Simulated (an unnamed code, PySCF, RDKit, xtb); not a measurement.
# AlSiH2O2: from the formula to a structure, part 2 of 2

Given the formula AlSiH2O2 (odd number of electrons) and nothing else, which arrangement of the atoms is the most stable in the gas at 298.15 K, and what are its properties?

xtb, the unnamed code and PySCF; isolated molecules. Earlier steps stand in the parts before.

## 11. c729a at CCSD(T)/def2-SVP

input.yaml reads:

```yaml
crystal:
  periodic: [false, false, false]
  atoms:
    - symbol: Al
      position_ang: [-1.810476, -1.049709, 1.627083]
    - symbol: O
      position_ang: [-1.333944, 0.618126, 1.373836]
    - symbol: O
      position_ang: [-0.804802, -1.516935, 0.269434]
    - symbol: Si
      position_ang: [-0.355199, 0.111757, 0.078959]
    - symbol: H
      position_ang: [-2.725671, -1.804587, 2.647933]
    - symbol: H
      position_ang: [-0.815573, 0.680681, -1.241479]
basis:
  gaussian: {orbitals: def2-SVP}
correlation: {method: ccsd_t, frozen_orbitals: {O: 1, Al: 5, Si: 5, H: 0}}
scf: {omitted_lower_state_checks: [cluster_reference]}
magnetization: {spin_polarized: true, initial_magnetization: 1}
```

Launch:

```console
dft run input.yaml --threads 1 --pin off --max-ram 2610MiB --events-out events.jsonl --progress --plain --runs-dir runs
```

The program printed, cut to the lines that bear on the results:

```text
Warning: RAYON_NUM_THREADS=1 ignored (pool sized by the plan → 1); use --threads N
Functional definition: HF
  name "HF"
[...]
679 factors; integrals over basis functions are off by at most 9.9e-4 eV
[...]
mean field -18546.05847865 eV, -681.5550781206 hartree, gradient 3.1e-6 eV, S^2 0.754471; 0 other end points of the search recorded, 0 dependent functions left out
12 core orbitals not correlated: weight in the atoms' cores, before any rotation towards them, 1.000 or more for the frozen orbitals, at most 0.000 for the correlated occupied ones
reference -18546.05847865 eV, -681.5550781206 hartree; 11, 10 occupied and 51, 52 virtual orbitals, 679 factors
second order -13.67344259 eV of doubles, -0.00000000 eV of singles
cycle   1  -13.63640094 eV  change    3.7e-2 eV  update   1.1e-1
[...]
cycle  10  -14.19299664 eV  change    1.8e-5 eV  update   2.3e-5
perturbative correction -0.38589693 eV, -0.0141814506 hartree
Total energy: -18560.63737223 eV, -682.0908425775 hartree
Checks for a lower state left out: cluster_reference
```

Wall time 21 s (1 thread of AMD EPYC (Zen 3), shared host).

## 12. Free energies and the winner

Energies in kcal/mol from c799a; G adds the thermal terms to the CCSD(T)/def2-SVP + MP2/def2-TZVPP - MP2/def2-SVP energy. The columns left of the relaxed level are at the tight-binding geometries.

| label | SMILES | spin | GFN2-xTB | HF/STO-3G | r2SCAN-D4/def2-SVP | PBE0-D3(BJ)/def2-SVP | HF/def2-SVP | MP2/def2-SVP | CCSD(T)/def2-SVP + MP2/def2-TZVPP - MP2/def2-SVP | G | share at equilibrium | T1 |
| --- | --- | --- | --- | --- | --- | --- | --- | --- | --- | --- | --- | --- |
| c799a | [O]1[Al][O][SiH2]1 ‡ | doublet | 0.0 | 0.0 | 0.0 | 0.0 | 0.0 | 0.0 | 0.0 | 0.0 | 100.0 % | 0.019 |
| c729a | [O]1[AlH][O][SiH]1 ‡ | doublet | 5.6 | -2.0 | 8.8 | 9.2 | 11.4 | 11.1 | 10.1 | 7.9 | < 0.1 % | 0.019 |
| c487 | [O]1[AlH][OH][Si]1 ‡ | doublet | 21.8 | 16.8 | 25.3 | 20.2 | 21.8 | 23.3 | 26.1 | 24.3 | < 0.1 % | 0.019 |

‡ marks the bonded skeleton alone, with all bonds drawn single: no Lewis structure was assigned that passes a check against the bond lengths.

Lowest found: c799a, `[O]1[Al][O][SiH2]1` ‡, a doublet of point group C2v. Bond lengths: Al1–O2 1.764 Å, Al1–O3 1.764 Å, O2–Si4 1.693 Å, O3–Si4 1.693 Å, Si4–H5 1.490 Å, Si4–H6 1.490 Å. Some angles: Al1–O2–Si4 88.9°, O2–Al1–O3 88.7°, Al1–O3–Si4 88.9°, O2–Si4–O3 93.5°.

```xyz
6

Al   -1.1747    1.4104    0.6396
O    -2.2323    0.2780    1.4827
O    -0.2861    0.0328   -0.0117
Si   -1.3369   -0.9983    0.8237
H    -0.6455   -1.8169    1.8584
H    -2.1418   -1.8644   -0.0823
```

‡ marks the bonded skeleton alone, with all bonds drawn single: no Lewis structure was assigned that passes a check against the bond lengths.

## 13. Density, orbitals and dipole (PBE0/def2-TZVPD)

input.yaml reads:

```yaml
crystal:
  periodic: [false, false, false]
  atoms:
    - {symbol: Al, position_ang: [-1.174721, 1.410423, 0.639582]}
    - {symbol: O, position_ang: [-2.232292, 0.278038, 1.482727]}
    - {symbol: O, position_ang: [-0.286146, 0.032781, -0.011713]}
    - {symbol: Si, position_ang: [-1.336906, -0.998294, 0.823676]}
    - {symbol: H, position_ang: [-0.645500, -1.816882, 1.858409]}
    - {symbol: H, position_ang: [-2.141767, -1.864422, -0.082319]}
basis:
  gaussian:
    orbitals: def2-TZVPD
total_charge: 0
magnetization:
  spin_polarized: true
  initial_magnetization: 1
hamiltonian:
  xc: {name: PBE0}
output:
  forces: true
  orbitals: {seedname: orbitals}
```

Launch:

```console
dft run input.yaml --threads 1 --pin off --max-ram 2610MiB --events-out events.jsonl --progress --plain --runs-dir runs
```

The program printed, cut to the lines that bear on the results:

```text
Warning: RAYON_NUM_THREADS=1 ignored (pool sized by the plan → 1); use --threads N
Functional definition: PBE0
  name "PBE0"
[...]
1060 factors; their error is unknown
[...]
mean field -18595.80683207 eV, -683.3832963880 hartree, gradient 5.9e-5 eV, S^2 0.751532; 0 other end points of the search recorded, 0 dependent functions left out
[...]
reference -18595.80686743 eV, -683.3832976874 hartree; 23, 22 occupied and 161, 162 virtual orbitals, 1060 factors
Total energy: -18595.80686743 eV, -683.3832976874 hartree
Atom 0 at    -1.174721     1.410423     0.639582 Å, force    -0.047314    -0.702929     0.053745 eV/Å
Atom 1 at    -2.232292     0.278038     1.482727 Å, force     0.464748    -0.238757    -0.352471 eV/Å
Atom 2 at    -0.286146     0.032781    -0.011713 Å, force    -0.488819    -0.118587     0.379769 eV/Å
Atom 3 at    -1.336906    -0.998294     0.823676 Å, force     0.061698     0.916774    -0.070107 eV/Å
Atom 4 at    -0.645500    -1.816882     1.858409 Å, force    -0.054419     0.069874    -0.082335 eV/Å
Atom 5 at    -2.141767    -1.864422    -0.082319 Å, force     0.064105     0.073625     0.071399 eV/Å
Dipole moment:     0.025421     0.377550    -0.028856 e Å
```

Run time: 35 s. Hardware: 1 thread of AMD EPYC (Zen 3), shared host; peak memory 0.48 GiB.

## 14. Frequencies after a tight-binding relaxation (GFN2-xTB)

start.xyz reads:

```xyz
6
c799a
Al    -1.174721     1.410423     0.639582
O     -2.232292     0.278038     1.482727
O     -0.286146     0.032781    -0.011713
Si    -1.336906    -0.998294     0.823676
H     -0.645500    -1.816882     1.858409
H     -2.141767    -1.864422    -0.082319
```

Launch:

```console
xtb start.xyz --gfn 2 --ohess tight --uhf 1
```

The program printed, cut to the lines that bear on the results:

```text
* xtb version 6.7.1
[...]
          :  # basis functions                  30          :
[...]
          :  # electrons                        21          :
[...]
          :  Hamiltonian                  GFN2-xTB          :
[...]
          :  net charge                          0          :
          :  unpaired electrons                  1          :
[...]
   *** convergence criteria satisfied after 13 iterations ***
[...]
   *** GEOMETRY OPTIMIZATION CONVERGED AFTER 6 ITERATIONS ***
[...]
   *** convergence criteria satisfied after 3 iterations ***
[...]
         ::                     SUMMARY                     ::
         :::::::::::::::::::::::::::::::::::::::::::::::::::::
         :: total energy             -12.051057437331 Eh    ::
         :: gradient norm              0.000221928847 Eh/a0 ::
         :: HOMO-LUMO gap              3.699925870062 eV    ::
         ::.................................................::
         :: SCC energy               -12.111759581844 Eh    ::
         :: -> isotropic ES            0.097720269610 Eh    ::
         :: -> anisotropic ES          0.000275447503 Eh    ::
         :: -> anisotropic XC         -0.003329069466 Eh    ::
         :: -> dispersion             -0.003363369453 Eh    ::
         :: repulsion energy           0.060702144512 Eh    ::
         :: add. restraining           0.000000000000 Eh    ::
         :: total charge               0.000000000000 e     ::
         :::::::::::::::::::::::::::::::::::::::::::::::::::::
[...]
        11        1.0000           -0.3534227              -9.6171 (HOMO)
        12                         -0.2174529              -5.9172 (LUMO)
[...]
     #   Z          covCN         q      C6AA      α(0)
     1  13 Al       2.361     0.523    99.033    20.963
     2   8 O        1.501    -0.506    23.151     6.488
     3   8 O        1.501    -0.506    23.151     6.488
     4  14 Si       4.276     0.632    93.516    18.491
     5   1 H        0.922    -0.072     4.671     3.380
     6   1 H        0.922    -0.072     4.671     3.380
[...]
          | TOTAL ENERGY              -12.051057437331 Eh   |
          | TOTAL ENTHALPY            -12.020968937920 Eh   |
          | TOTAL FREE ENERGY         -12.053560325223 Eh   |
          | GRADIENT NORM               0.000221908528 Eh/α |
[...]
```

## 15. Electronic excitations (TD-CAM-B3LYP/def2-SVPD)

run.py reads:

```python
# AlH2O2Si
from pyscf import gto, dft, tdscf

mol = gto.Mole()
mol.atom = [
    ('Al', (-1.174721, 1.410423, 0.639582)),
    ('O', (-2.232292, 0.278038, 1.482727)),
    ('O', (-0.286146, 0.032781, -0.011713)),
    ('Si', (-1.336906, -0.998294, 0.823676)),
    ('H', (-0.645500, -1.816882, 1.858409)),
    ('H', (-2.141767, -1.864422, -0.082319)),
]
mol.max_memory = 1860
mol.verbose = 3
mol.spin = 1
mol.basis = 'def2-svpd'
mol.build()

mf = dft.UKS(mol)
mf.xc = 'cam-b3lyp'
mf = mf.density_fit(auxbasis='def2-universal-jkfit')
mf.grids.level = 2
mf.max_cycle = 100
mf.kernel()
if not mf.converged:
    mf = mf.newton().run(mf.mo_coeff, mf.mo_occ)

energy = mf.e_tot
print('Final energy', energy)

td = tdscf.TDA(mf)
td.nstates = 5
td.kernel()
td.analyze()
roots = td.e * 27.211386
osc = td.oscillator_strength()
print('state   eV      nm      f')
for i, (w, f) in enumerate(zip(roots, osc), 1):
    print('%3d %9.4f %8.1f %9.5f' % (i, w, 1239.842 / w, f))
```

Launch:

```console
OMP_NUM_THREADS=1 python run.py
```

The program printed:

```text
WARN: HOMO -0.217825138661548 >= LUMO -0.217825138661548

converged SCF energy = -683.373983762917  <S^2> = 0.7513805  2S+1 = 2.00138
Final energy -683.3739837629165
Excitation energies (eV)
[3.60467847 3.67226925 3.94925261 4.39935053 5.46726351]

** Excitation energies and oscillator strengths **
state   eV      nm      f
  1    3.6047    344.0   0.00282
  2    3.6723    337.6   0.00000
  3    3.9493    313.9   0.00162
  4    4.3994    281.8   0.12922
  5    5.4673    226.8   0.12834
```

The roots found:

| excited state | energy (eV) | strength |
| --- | --- | --- |
| 1 | 3.605 | 0.0028 |
| 2 | 3.672 | 0.0000 |
| 3 | 3.949 | 0.0016 |
| 4 | 4.399 | 0.1292 |
| 5 | 5.467 | 0.1283 |

## 16. The cation at the same geometry (PBE0/def2-TZVPD)

input.yaml, as its differences from that of step 13:

```diff
@@ -12,10 +12,4 @@
     orbitals: def2-TZVPD
-total_charge: 0
-magnetization:
-  spin_polarized: true
-  initial_magnetization: 1
+total_charge: 1
 hamiltonian:
   xc: {name: PBE0}
-output:
-  forces: true
-  orbitals: {seedname: orbitals}
```

Launch:

```console
dft run input.yaml --threads 1 --pin off --max-ram 2610MiB --events-out events.jsonl --progress --plain --runs-dir runs
```

The program printed:

```text
Warning: RAYON_NUM_THREADS=1 ignored (pool sized by the plan → 1); use --threads N
Functional definition: PBE0
  name "PBE0"
  parameter a = 0.25
  parameter kappa = 0.804
  parameter beta = 0.06672455060314922
  exchange = (1 - a)*pbe_x(kappa = kappa, mu = beta*pi^2/3) + a*exact_x
  correlation = pbe_c(beta = beta)
1060 factors; their error is unknown
mean field evaluation 1: about -18562.6035 eV, gradient 1.2e2 eV
mean field evaluation 2: about -18374.1820 eV, gradient 2.6e2 eV
mean field evaluation 4: about -18586.0445 eV, gradient 1.2e1 eV
mean field evaluation 8: about -18586.3569 eV, gradient 1.7e-1 eV
mean field evaluation 16: about -18586.3854 eV, gradient 5.0e-5 eV
mean field -18586.38543710 eV, -683.0370665089 hartree, gradient 5.0e-5 eV, S^2 0.000000; 0 other end points of the search recorded, 0 dependent functions left out
reference -18586.38547487 eV, -683.0370678971 hartree; 22, 22 occupied and 162, 162 virtual orbitals, 1060 factors
Total energy: -18586.38547487 eV, -683.0370678971 hartree
```

It took 17 s on 1 thread of AMD EPYC (Zen 3), shared host; peak memory 0.44 GiB.

Difference from the parent: 9.42 eV. Only this spin of the product was run; a higher spin can lie lower.

## 17. The anion at the same geometry (PBE0/def2-TZVPD)

input.yaml reads:

```yaml
crystal:
  periodic: [false, false, false]
  atoms:
    - symbol: Al
      position_ang: [-1.174721, 1.410423, 0.639582]
    - symbol: O
      position_ang: [-2.232292, 0.278038, 1.482727]
    - symbol: O
      position_ang: [-0.286146, 0.032781, -0.011713]
    - symbol: Si
      position_ang: [-1.336906, -0.998294, 0.823676]
    - symbol: H
      position_ang: [-0.645500, -1.816882, 1.858409]
    - symbol: H
      position_ang: [-2.141767, -1.864422, -0.082319]
basis:
  gaussian:
    orbitals: def2-TZVPD
hamiltonian:
  xc: {name: PBE0}
total_charge: -1
scf:
  lower_state_search: "off"
```

Launch:

```console
dft run input.yaml --threads 1 --pin off --max-ram 2610MiB --events-out events.jsonl --progress --plain --runs-dir runs
```

The program printed, cut to the lines that bear on the results:

```text
Warning: RAYON_NUM_THREADS=1 ignored (pool sized by the plan → 1); use --threads N
Functional definition: PBE0
  name "PBE0"
[...]
1060 factors; their error is unknown
[...]
mean field -18597.71303575 eV, -683.4533480813 hartree, gradient 2.5e-6 eV, S^2 0.000000; 0 other end points of the search recorded, 0 dependent functions left out
reference -18597.71307440 eV, -683.4533495016 hartree; 23, 23 occupied and 161, 161 virtual orbitals, 1060 factors
Total energy: -18597.71307440 eV, -683.4533495016 hartree
Checks for a lower state left out: stability, starts, cluster_reference, orbital_swaps, neighbouring_geometries, increment
```

Run time: 12 s. Hardware: 1 thread of AMD EPYC (Zen 3), shared host; peak memory 0.44 GiB.

Parent less the species with the added electron: 1.91 eV.

## 18. The quartet at the same geometry (PBE0/def2-TZVPD)

input.yaml reads:

```yaml
crystal:
  periodic: [false, false, false]
  atoms:
    - {symbol: Al, position_ang: [-1.174721, 1.410423, 0.639582]}
    - {symbol: O, position_ang: [-2.232292, 0.278038, 1.482727]}
    - {symbol: O, position_ang: [-0.286146, 0.032781, -0.011713]}
    - {symbol: Si, position_ang: [-1.336906, -0.998294, 0.823676]}
    - {symbol: H, position_ang: [-0.645500, -1.816882, 1.858409]}
    - {symbol: H, position_ang: [-2.141767, -1.864422, -0.082319]}
basis:
  gaussian: {orbitals: def2-TZVPD}
magnetization: {spin_polarized: true, initial_magnetization: 3}
hamiltonian: {xc: {name: PBE0}}
```

Launch:

```console
dft run input.yaml --threads 1 --pin off --max-ram 2610MiB --events-out events.jsonl --progress --plain --runs-dir runs
```

The program printed:

```text
Warning: RAYON_NUM_THREADS=1 ignored (pool sized by the plan → 1); use --threads N
Functional definition: PBE0
  name "PBE0"
  parameter a = 0.25
  parameter kappa = 0.804
  parameter beta = 0.06672455060314922
  exchange = (1 - a)*pbe_x(kappa = kappa, mu = beta*pi^2/3) + a*exact_x
  correlation = pbe_c(beta = beta)
1060 factors; their error is unknown
mean field evaluation 1: about -18577.7044 eV, gradient 5.6e1 eV
mean field evaluation 2: about -18484.6210 eV, gradient 1.4e2 eV
mean field evaluation 4: about -18589.0716 eV, gradient 3.8e0 eV
mean field evaluation 8: about -18589.1630 eV, gradient 1.5e-1 eV
mean field evaluation 16: about -18589.1961 eV, gradient 1.9e-3 eV
mean field evaluation 32: about -18589.9269 eV, gradient 4.4e0 eV
```

It took 5 min on 1 thread of AMD EPYC (Zen 3), shared host.

Time ran out before the run finished.

## 19. Stability of the SCF solution (PBE0/def2-SVP)

run.py reads:

```python
from pyscf import gto, dft

mol = gto.M(
    atom=[
    ('Al', (-1.174721, 1.410423, 0.639582)),
    ('O', (-2.232292, 0.278038, 1.482727)),
    ('O', (-0.286146, 0.032781, -0.011713)),
    ('Si', (-1.336906, -0.998294, 0.823676)),
    ('H', (-0.645500, -1.816882, 1.858409)),
    ('H', (-2.141767, -1.864422, -0.082319)),
],
    max_memory=1860,
    verbose=3,
    spin=1,
    basis='def2-svp',
)

mf = dft.UKS(mol, xc='pbe0')
mf = mf.density_fit(auxbasis='def2-universal-jkfit')
mf.max_cycle = 100
mf.grids.level = 3
mf.kernel()
if not mf.converged:
    mf = mf.newton().run(mf.mo_coeff, mf.mo_occ)

etot = mf.e_tot
print('Final energy', etot)
mo_i, mo_e, stable_i, stable_e = mf.stability(internal=True, external=True, return_status=True)
print('stable: internal', stable_i, 'external', stable_e)
```

Launch:

```console
OMP_NUM_THREADS=1 python run.py
```

The program printed:

```text
WARN: HOMO -0.207142148879659 >= LUMO -0.207142148879659

converged SCF energy = -682.993523482737  <S^2> = 0.75148533  2S+1 = 2.0014848
Final energy -682.9935234827368
<class 'pyscf.df.df_jk.DFUKS'> wavefunction is stable in the internal stability analysis
<class 'pyscf.df.df_jk.DFUKS'> wavefunction is stable in the real -> complex stability analysis
<class 'pyscf.df.df_jk.DFUKS'> wavefunction has an UHF/UKS -> GHF/GKS instability
stable: internal True external False
```

The stability test raises a flag; for an open shell a flag towards a general spinor solution can be the free rotation of the spin.

## 20. What came out

This closing draws on all 2 parts.

```
                                                       quantity                                                                     value
                                         lowest structure found                                        [O]1[Al][O][SiH2]1 ‡, doublet, C2v
                                                  next finalist                   [O]1[AlH][O][SiH]1 ‡, doublet, 7.9 kcal/mol higher in G
                      share at equilibrium, among the finalists                                                                   100.0 %
                                                         funnel  59 starts, 36 minima at GFN2-xTB, 16 screening runs, 3 relaxed, 3 ranked
harmonic wavenumbers, lowest and highest (PBE0-D3(BJ)/def2-SVP)                                                         255 and 2256 cm⁻¹
                            rotational constants, same geometry                                               0.3262, 0.1837, 0.1227 cm⁻¹
                                dipole moment (PBE0/def2-TZVPD)                                                                    1.82 D
           HOMO energy (highest over α and β) (PBE0/def2-TZVPD)                                                                  -7.19 eV
            LUMO energy (lowest over α and β) (PBE0/def2-TZVPD)                                                                  -3.60 eV
                     lowest excitation (TD-CAM-B3LYP/def2-SVPD)                                                       3.60 eV (f = 0.003)
                   strongest of the states computed, same level                                                       4.40 eV (f = 0.129)
             vertical ionisation energy (to the singlet cation)                                                                   9.42 eV
                                     vertical electron affinity                                                                   1.91 eV
```

`[O]1[Al][O][SiH2]1` ‡ comes out lowest. The margin of 7.9 kcal/mol over the next finalist is beyond the usual error of the last level; it says nothing of structures that weren't ranked. r2SCAN-D4/def2-SVP, PBE0-D3(BJ)/def2-SVP, HF/def2-SVP and MP2/def2-SVP already put its bonding pattern lowest among the structures in one piece; GFN2-xTB favours the doublet O=[SiH][O][AlH] (c397a, not a finalist); HF/STO-3G favours the doublet [O]1[AlH][O][SiH]1 ‡. 5 minima inside the window were never screened. The stability test raises a flag; for an open shell a flag towards a general spinor solution can be the free rotation of the spin. Lowest found is not proven lowest: the search is finite, and each finalist counts with one conformer. Patterns outside the rules of the enumeration were met only by chance.

‡ marks the bonded skeleton alone, with all bonds drawn single: no Lewis structure was assigned that passes a check against the bond lengths.
